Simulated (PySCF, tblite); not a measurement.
**C₆H₅Br₂FSi: geometry, infrared bands and NMR shifts**

Aim: predict the infrared bands and NMR shifts of C₆H₅Br₂FSi (`F[Si](Br)(Br)c1ccccc1`).

Computed with tblite 0.8.0 and PySCF 2.14.0, with density-fitted response routines of our own, on a single molecule in the gas phase. Atoms are numbered from 0 throughout.

## Step 1: The starting structure

15 atoms, charge 0, multiplicity 1; geometry from: force field or distance geometry start.

Bonds of the start (Å): F0–Si1 1.71, Si1–Br2 2.23, Si1–Br3 2.25, Si1–C4 1.84, C4–C5 1.40, C5–C6 1.39, C6–C7 1.38, C7–C8 1.37, C8–C9 1.38, C9–C4 1.38, C5–H10 1.08, C6–H11 1.09, C7–H12 1.09, C8–H13 1.09, C9–H14 1.11.

## Step 2: Relaxing the molecule with GFN2-xTB

The job: settings as JSON, then the geometry in Å.

```
{"job": {"kind": "relax", "xc": "GFN2-xTB", "basis": "xTB"}, "charge": 0, "multiplicity": 1}
F      2.901100     0.789200     1.569300
Si     2.369800     0.244000     0.041200
Br     2.922200     1.817000    -1.434400
Br     3.378100    -1.733300    -0.346600
C      0.542300     0.042900     0.033400
C     -0.034300    -1.171200    -0.340800
C     -1.419000    -1.262600    -0.344600
C     -2.216000    -0.189900     0.009700
C     -1.608200     0.987700     0.360900
C     -0.236200     1.131800     0.381500
H      0.603300    -1.997000    -0.606900
H     -1.867400    -2.219100    -0.624100
H     -3.299800    -0.330200    -0.006200
H     -2.277700     1.808200     0.622600
H      0.237700     2.090300     0.663000
```

The run is started by

```console
$ OMP_NUM_THREADS=1 python probes_run.py task.json out
```

This one command runs all jobs of the session in turn.

The log of the run:

```text
step      E/eV     max force
  0    -820.15113    2.073
  1    -820.29382    1.273
  2    -820.34903    0.844
  3    -820.36555    0.447
  4    -820.38217    0.203
  5    -820.38655    0.205
  6    -820.39577    0.238
  7    -820.40111    0.218
  8    -820.40563    0.174
  9    -820.40853    0.176
 10    -820.41151    0.144
 11    -820.41398    0.127
 12    -820.41570    0.088
 13    -820.41670    0.070
 14    -820.41727    0.051
 15    -820.41761    0.043
 16    -820.41784    0.035
 17    -820.41802    0.032
 18    -820.41822    0.035
 19    -820.41840    0.041
 20    -820.41855    0.038
 21    -820.41866    0.029
 22    -820.41875    0.030
 23    -820.41885    0.032
 24    -820.41896    0.032
 25    -820.41906    0.029
 26    -820.41913    0.022
 27    -820.41919    0.020
 28    -820.41923    0.022
 29    -820.41926    0.013
 30    -820.41927    0.012
 31    -820.41929    0.015
 32    -820.41932    0.024
 33    -820.41936    0.029
 34    -820.41940    0.020
 35    -820.41943    0.016
 36    -820.41945    0.016
 37    -820.41949    0.021
 38    -820.41954    0.025
 39    -820.41959    0.018
 40    -820.41963    0.014
 41    -820.41966    0.013
 42    -820.41967    0.014
 43    -820.41969    0.010
 44    -820.41970    0.010
```

Hardware: 1 thread of Arm Neoverse N1, shared host.

The steps of the relaxation: (not every step is listed)

| step | energy from step 0 (eV) | largest force (eV/Å) |
| --- | --- | --- |
| 0 | 0.0000 | 2.0735 |
| 1 | -0.1427 | 1.2727 |
| 2 | -0.1979 | 0.8436 |
| 3 | -0.2144 | 0.4469 |
| 4 | -0.2310 | 0.2033 |
| 5 | -0.2354 | 0.2050 |
| 6 | -0.2446 | 0.2383 |
| 7 | -0.2500 | 0.2176 |
| 8 | -0.2545 | 0.1736 |
| 11 | -0.2629 | 0.1271 |
| 14 | -0.2661 | 0.0511 |
| 17 | -0.2669 | 0.0324 |
| 20 | -0.2674 | 0.0383 |
| 23 | -0.2677 | 0.0321 |
| 26 | -0.2680 | 0.0217 |
| 29 | -0.2681 | 0.0135 |
| 32 | -0.2682 | 0.0238 |
| 35 | -0.2683 | 0.0162 |
| 38 | -0.2684 | 0.0255 |
| 39 | -0.2685 | 0.0181 |
| 40 | -0.2685 | 0.0140 |
| 41 | -0.2685 | 0.0128 |
| 42 | -0.2685 | 0.0145 |
| 43 | -0.2686 | 0.0100 |
| 44 | -0.2686 | 0.0101 |

Distances of close pairs at the start and the end, largest changes first:

| bond | before (Å) | after (Å) | change (Å) |
| --- | --- | --- | --- |
| F0–Si1 | 1.707 | 1.602 | -0.105 |
| Si1–Br3 | 2.253 | 2.200 | -0.053 |
| Si1–C4 | 1.839 | 1.868 | +0.029 |
| C9–H14 | 1.106 | 1.081 | -0.025 |
| Si1–Br2 | 2.226 | 2.205 | -0.022 |
| C7–C8 | 1.371 | 1.385 | +0.015 |
| C7–H12 | 1.093 | 1.080 | -0.013 |
| C6–H11 | 1.093 | 1.079 | -0.013 |

The end geometry stands in the next job.

## Step 3: Harmonic vibrations with GFN2-xTB

The job: settings as JSON, then the geometry in Å.

```
{"job": {"kind": "ir", "xc": "GFN2-xTB", "basis": "xTB"}, "charge": 0, "multiplicity": 1}
F      2.880429     0.770116     1.465864
Si     2.390814     0.251075     0.031062
Br     3.093235     1.795797    -1.376593
Br     3.485259    -1.623690    -0.324070
C      0.535807     0.035586     0.017905
C     -0.063963    -1.168282    -0.338726
C     -1.441466    -1.290248    -0.337690
C     -2.233755    -0.211283     0.016797
C     -1.646163     0.991854     0.372778
C     -0.270221     1.115923     0.370876
H      0.545767    -2.016541    -0.617015
H     -1.895804    -2.229359    -0.614952
H     -3.309232    -0.306197     0.015209
H     -2.259308     1.835899     0.649933
H      0.184188     2.057341     0.646708
```

The log of the run:

```text
mode    cm-1     km/mol
  1      -7.9      0.05
  2      52.5      1.43
  3      76.5      2.92
  4      92.5      7.54
  5     158.7     17.26
  6     164.4     26.00
  7     196.2     32.51
  8     232.5     18.17
  9     297.5      6.67
 10     357.0      0.05
 11     427.0      9.18
 12     477.4    130.18
 13     504.2     99.02
 14     588.6      0.91
 15     659.1      6.06
 16     708.4     55.27
 17     735.0      8.97
 18     836.5    199.58
 19     877.2      0.31
 20     908.0      0.89
 21     929.9      0.10
 22     937.1      0.05
 23     978.4      2.05
 24    1086.3      1.23
 25    1127.3      1.11
 26    1160.4     63.50
 27    1182.1      0.04
 28    1213.2      7.23
 29    1293.6      7.67
 30    1317.0      0.50
 31    1421.1     12.27
 32    1466.1      4.15
 33    1577.4      1.83
 34    1593.7      7.18
 35    3069.4     18.76
 36    3072.2     20.23
 37    3085.5      6.67
 38    3094.2     50.06
 39    3100.9     38.46
```

Hardware: 1 thread of Arm Neoverse N1, shared host.

The strongest bands and the atoms that carry them (share of the mass-weighted mode):

| cm⁻¹ | km/mol | atoms |
| --- | --- | --- |
| 196 | 32.5 | F0 25 %, Br2 21 %, C9 12 %, C5 12 % |
| 477 | 130.2 | Si1 58 %, C7 11 % |
| 504 | 99.0 | Si1 80 % |
| 708 | 55.3 | Si1 19 %, C8 15 %, C7 15 %, C6 14 % |
| 836 | 199.6 | F0 54 %, Si1 43 % |
| 1160 | 63.5 | C4 50 % |
| 3094 | 50.1 | H13 44 %, H11 43 % |
| 3101 | 38.5 | H12 36 %, H11 27 %, H13 26 % |

## Step 4: NMR shieldings: PBE0/pcSseg-1

The job, as its differences from that of step 3:

```diff
@@ -1,2 +1,2 @@
-{"job": {"kind": "ir", "xc": "GFN2-xTB", "basis": "xTB"}, "charge": 0, "multiplicity": 1}
+{"job": {"kind": "nmr", "xc": "PBE0", "basis": "pcSseg-1"}, "charge": 0, "multiplicity": 1}
 F      2.880429     0.770116     1.465864
```

Level: GIAO PBE0/pcSseg-1 NMR shielding, non-relativistic, gas phase.

The log of the run:

```text
coarse grid: 69816 points
cycle   1  E = -5767.6879152153  dE = -7.642e-01  |g| = 1.141e+00  |ddm| = 4.226e+00
cycle   2  E = -5767.6174353138  dE =  7.048e-02  |g| = 1.054e+00  |ddm| = 1.406e+00
cycle   3  E = -5767.7679550209  dE = -1.505e-01  |g| = 3.406e-01  |ddm| = 1.019e+00
cycle   4  E = -5767.7852424209  dE = -1.729e-02  |g| = 7.328e-02  |ddm| = 2.642e-01
cycle   5  E = -5767.7860221570  dE = -7.797e-04  |g| = 2.955e-02  |ddm| = 9.101e-02
cycle   6  E = -5767.7862510412  dE = -2.289e-04  |g| = 7.330e-03  |ddm| = 3.461e-02
cycle   7  E = -5767.7862647023  dE = -1.366e-05  |g| = 1.793e-03  |ddm| = 9.066e-03
cycle   8  E = -5767.7862654133  dE = -7.110e-07  |g| = 4.093e-04  |ddm| = 2.017e-03
final grid: 143792 points
cycle   9  E = -5767.7863249585  dE = -3.859e-08  |g| = 5.389e-04  |ddm| = 1.934e-03
cycle  10  E = -5767.7863249019  dE =  5.659e-08  |g| = 7.308e-04  |ddm| = 1.197e-03
cycle  11  E = -5767.7863250061  dE = -1.042e-07  |g| = 1.111e-04  |ddm| = 7.340e-04
cycle  12  E = -5767.7863250092  dE = -3.098e-09  |g| = 1.179e-05  |ddm| = 1.183e-04
cycle  13  E = -5767.7863250092  dE = -1.273e-11  |g| = 5.884e-06  |ddm| = 1.703e-05
converged SCF energy = -5767.7863250092

GIAO shielding tensors (ppm)
atom      isotropic    diamagn.    paramagn.     s11        s22        s33       span
  0 F      274.908     466.533    -191.625    231.788    273.602    319.335     87.547
  1 Si     324.612     874.444    -549.832    300.923    324.637    348.276     47.353
  2 Br    2375.195    3124.043    -748.848   2089.278   2228.823   2807.483    718.205
  3 Br    2462.175    3124.997    -662.822   2141.443   2399.633   2845.449    704.006
  4 C       48.897     263.107    -214.210    -36.016      9.011    173.695    209.711
  5 C       47.239     252.248    -205.009    -65.132     28.536    178.313    243.445
  6 C       53.205     253.648    -200.443    -57.877     38.478    179.013    236.890
  7 C       48.368     254.355    -205.987    -63.513     29.216    179.402    242.915
  8 C       52.996     253.781    -200.785    -58.613     38.144    179.457    238.071
  9 C       47.931     252.903    -204.972    -65.651     28.951    180.495    246.146
 10 H       23.625      32.452      -8.827     17.664     21.846     31.366     13.702
 11 H       23.957      30.427      -6.470     20.080     24.291     27.500      7.420
 12 H       23.864      29.823      -5.960     20.396     24.592     26.602      6.206
 13 H       23.897      30.348      -6.451     20.112     24.337     27.242      7.129
 14 H       23.683      31.996      -8.312     18.866     21.701     30.483     11.617
```

Run time: 2.5 min. Hardware: 1 thread of Arm Neoverse N1, shared host; peak memory 1.3 GiB.

The references, computed at this level on geometries of the same kind, shield at (ppm): 1H TMS 31.72, 13C TMS 186.9, 29Si TMS 349.2, 19F CFCl3 170.9, 79Br HBr 2622. Their shielding less the atom's gives the shift. The references are single molecules in the gas phase, so shifts against H2O, NH3, PH3, H3PO4 or CFCl3 are not on the usual liquid scales and can be off by tens of ppm. Atoms listed in one row are averaged.

| atoms | environment | σ (ppm) | δ (ppm) | δ scaled to CDCl3 |
| --- | --- | --- | --- | --- |
| C5, C9 | aromatic CH | 47.6 | 139.3 | 134.1 |
| C7 | aromatic CH | 48.4 | 138.6 | 133.3 |
| C4 | substituted aromatic carbon | 48.9 | 138.0 | 132.8 |
| C6, C8 | aromatic CH | 53.1 | 133.8 | 128.7 |
| H10, H14 | hydrogen on an aromatic CH | 23.65 | 8.06 | 7.71 |
| H12 | hydrogen on an aromatic CH | 23.86 | 7.85 | 7.51 |
| H11, H13 | hydrogen on an aromatic CH | 23.93 | 7.79 | 7.45 |
| F0 | fluorine bonded to Si | 274.9 | -104.0 | – |
| Si1 | silicon bonded to C, 2 Br, F | 324.6 | 24.5 | – |
| Br2, Br3 | bromine bonded to Si | 2419 | 203 | – |

The scaled column applies a straight-line fit of computed shieldings to shifts measured in CDCl3, with any fitted terms for Cl, Br or S neighbours, and one for carbons that bear F (root-mean-square error 0.16 ppm for H, 1.9 ppm for C).

The run also stored atomic charges by several schemes (e):

| atoms | Mulliken | IAO | Hirshfeld | ESP fit |
| --- | --- | --- | --- | --- |
| F0 | -0.38 | -0.52 | -0.19 | -0.08 |
| Si1 | 1.29 | 1.17 | 0.39 | -0.13 |
| Br2, Br3 | -0.34 | -0.23 | -0.08 | 0.00 |
| C4 | -0.42 | -0.32 | -0.11 | 0.26 |
| C5, C9 | -0.05 | -0.13 | -0.04 | -0.20 |
| C6, C8 | -0.07 | -0.15 | -0.04 | -0.14 |
| C7 | -0.07 | -0.13 | -0.03 | -0.14 |

Mayer bond orders: F0–Si1 0.99, Si1–Br2 0.97, Si1–Br3 0.95, Si1–C4 0.88, C4–C5 1.41, C5–C6 1.45, C6–C7 1.43, C7–C8 1.42, C8–C9 1.46, C9–C4 1.41.

Ring of atoms C4, C5, C6, C7, C8, C9: NICS(0) -8.4, NICS(1) -11.5, NICS(1)zz -28.4 ppm (means of both faces).

The fields below are evaluated on a grid from the run's orbitals.

Frontier orbitals at PBE0/pcSseg-1, with the share of their density that lies nearest to each atom:

| orbital | energy (eV) | lies on |
| --- | --- | --- |
| HOMO | -7.93 | C6, C9 about 25 % each; C5, C8 about 15 % each |
| LUMO | -1.38 | C4, C7 about 19 % each; Si1 12 %; C9 11 % |

ELF in a plane through or near 13 of the atoms.

Values, 10 rows by 14 columns:
```
0.00 0.00 0.00 0.00 0.00 0.00 0.00 0.00 0.00 0.00 0.00 0.00 0.00 0.00
0.00 0.00 0.00 0.00 0.00 0.00 0.01 0.00 0.00 0.02 0.00 0.00 0.00 0.00
0.00 0.00 0.03 0.05 0.01 0.03 0.99 0.75 0.14 0.99 0.96 0.00 0.00 0.00
0.00 0.02 0.09 0.04 0.05 0.01 0.89 0.56 0.59 0.96 0.50 0.00 0.00 0.00
0.00 0.02 0.05 0.23 0.07 0.49 0.63 0.27 0.56 0.87 0.36 0.78 0.05 0.00
0.00 0.01 0.07 0.31 0.80 0.69 0.32 0.51 0.18 0.24 0.93 1.00 0.42 0.00
0.00 0.53 0.83 0.40 0.77 0.08 0.43 0.57 0.42 0.49 0.07 0.08 0.00 0.00
0.00 0.49 0.79 0.59 0.81 0.09 0.99 0.82 0.32 1.00 0.95 0.00 0.00 0.00
0.00 0.08 0.40 0.68 0.62 0.04 0.33 0.10 0.01 0.72 0.20 0.00 0.00 0.00
0.00 0.00 0.01 0.03 0.01 0.00 0.00 0.00 0.00 0.00 0.00 0.00 0.00 0.00
```
The map spans 11.9 Å across and 9.5 Å up, centred on the molecule. Atoms in the plane (x, y in Å): Si1 (-2.4, 0.1), Br3 (-3.3, -1.9), C4 (-0.5, 0.0), C5 (0.2, -1.2), C6 (1.5, -1.2), C7 (2.2, 0.0), C8 (1.6, 1.2), C9 (0.2, 1.2), H10 (-0.4, -2.1), H11 (2.1, -2.1), H12 (3.3, 0.0), H13 (2.1, 2.1), H14 (-0.4, 2.1).

On the surface of density 0.002 e/bohr³ the electrostatic potential runs from -0.89 V near F0 to 1.14 V near H14.

## Step 5: What came out

```
                                                                quantity                           value
                               strongest single infrared mode (GFN2-xTB)            836 cm⁻¹, 200 km/mol
                                            zero-point energy (GFN2-xTB)                   58.7 kcal/mol
 13C shifts against TMS (PBE0/pcSseg-1, means over atoms taken as alike)  139.3, 138.6, 138.0, 133.8 ppm
  1H shifts against TMS (PBE0/pcSseg-1, means over atoms taken as alike)            8.06, 7.85, 7.79 ppm
                                19F shifts against CFCl3 (PBE0/pcSseg-1)                      -104.0 ppm
                                 29Si shifts against TMS (PBE0/pcSseg-1)                        24.5 ppm
79Br shifts against HBr (PBE0/pcSseg-1, means over atoms taken as alike)                         203 ppm
                                   surface potential, least and greatest              -0.89 V and 1.14 V
```

In words: Relaxing lowered the energy by 0.269 eV in 44 steps; the close pair that moved most is F0–Si1, from 1.707 to 1.602 Å. The lowest mode is slightly imaginary (8i cm⁻¹), a soft motion within the noise of the Hessian, so the minimum is not strictly shown. The strongest single mode, at 836 cm⁻¹, moves mainly F0 and Si1. Unscaled tight-binding wavenumbers are off by several per cent, some by more. Its intensities can rank the bands wrongly. At PBE0/pcSseg-1: The largest span, 711 ppm, is at Br2, Br3, where the paramagnetic term is -706 ppm. NICS(1)zz of -28 ppm above the planar ring from C4 marks a diatropic (aromatic) ring current. At PBE0/pcSseg-1, counted by nearest atom on the grid, the HOMO lies on C6, C9 about 25 % each; C5, C8 about 15 % each, the LUMO on C4, C7 about 19 % each; Si1 12 %. Spin-orbit coupling is left out, which matters for shieldings and couplings at and beside the heavy atoms.
